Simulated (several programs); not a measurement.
**PbS2 (CdCl2 type) from semi-empirical methods to plane-wave DFT**

PbS2 (CdCl2 type), relaxed with r2SCAN+rVV10 in the unnamed code, was computed with several methods. The symmetry is R-3m (No. 166, trigonal); a = 3.820 Å, c = 17.692 Å in the conventional setting, 24.84 Å³ an atom. Pb is surrounded by 6 S at 2.68 Å; S is surrounded by 3 Pb at 2.68 Å. (Calculated; spin-unpolarised; the phase may be known or hypothetical.)

```cif
data_structure
_symmetry_space_group_name_H-M 'R-3m:H'
_symmetry_Int_Tables_number 166
_cell_length_a 3.8198
_cell_length_b 3.8198
_cell_length_c 17.6922
_cell_angle_alpha 90.000
_cell_angle_beta 90.000
_cell_angle_gamma 120.000
_cell_volume 223.55
loop_
_atom_site_label
_atom_site_type_symbol
_atom_site_symmetry_multiplicity
_atom_site_Wyckoff_symbol
_atom_site_fract_x
_atom_site_fract_y
_atom_site_fract_z
_atom_site_occupancy
Pb1 Pb 3 a 0.00000 0.00000 0.00000 1
S1 S 6 c 0.00000 0.00000 0.24725 1
```

Gaps and times are for a single point on this cell; volume and bulk modulus come from each method's own relaxation or energy curve at fixed shape, which is too stiff where a cell has free coordinates or axes. Times are rough, from shared hosts (Arm Neoverse N1), and each method has its own mesh and cell size. A double dagger marks a value from a curve with shape and coordinates held. A star marks a curve whose lowest point is an end point. PM6 (MOPAC), PM7 (MOPAC), GFN1-xTB (tblite), GFN2-xTB (tblite) treat a cluster of cells at its zone centre, which samples few k points: where these miss a band edge, the gap comes out too large for that reason alone. Gaps from k meshes are read at a limited set of points (mesh, symmetry points, PBE's band edges), so each method's own least gap may be somewhat smaller. xTB and the PM methods were fitted mostly to molecules, and can miss a solid's gap by electronvolts. Minimal bases can be far off for gaps. Times of the plane-wave ladder aren't listed, since it ran on unlike processors and cards. Curves at held shape can't give the bulk modulus of a layered or molecular crystal, so none is listed. GLLB-SC's gap includes the derivative discontinuity. d marks a direct gap, i an indirect one (no mark: not told apart), a dash a value that wasn't computed or didn't pass its checks.

```
                              method              kind      gap (eV)  own volume (Å³/atom)  bulk modulus (GPa)  atoms computed  processor time
                          PBE-D3(BJ)         semilocal             –                 23.74                   –               3               –
                        r2SCAN+rVV10         semilocal             –                 24.84                   –               3               –
                              PBE-D4         semilocal             –                 23.70                   –               3               –
light PBE (260 eV and a coarse mesh)  light plane-wave        0.08 i                     –                   –               3           1.9 s
                   GFN1-xTB (tblite)     tight binding          1.00                23.31‡                   –         cluster               –
                   GFN2-xTB (tblite)     tight binding          0.31                26.02‡                   –         cluster               –
                                 PBE         semilocal        0.09 i                     –                   –               3               –
                                 LDA         semilocal  overlap 0.01                     –                   –               3               –
              PBE/single zeta (GPAW)       small basis          0.02                     –                   –               3               –
                      PBE/SZV (CP2K)       small basis        0.32 i                25.49‡                   –               3               –
                              r2SCAN         semilocal        0.22 i                     –                   –               3               –
                         PM7 (MOPAC)    semi-empirical          5.26               22.06*‡                   –         cluster               –
                     PBE/DZVP (CP2K)       small basis        0.04 i                26.18‡                   –               3               –
                         PM6 (MOPAC)    semi-empirical          3.70                     –                   –         cluster               –
                             PBE+SOC         semilocal        0.11 i                     –                   –               3               –
                      GLLB-SC (GPAW)   model potential          0.50                     –                   –               3               –
                                PBE0            hybrid        1.32 i                     –                   –               3               –
                               HSE06            hybrid        0.66 i                     –                   –               3               –
                           HSE06+SOC            hybrid        0.68 i                     –                   –               3               –
```

Against HSE06 (0.66 eV) and with closed or daggered gaps left aside, the nearest gap at the points sampled is that of HSE06+SOC (+0.02 eV) and the farthest that of PM7 (MOPAC) (+4.60 eV). HSE06 is only a yardstick of convenience, and nearness to it can be luck.

Only the rows marked +SOC include spin-orbit coupling.
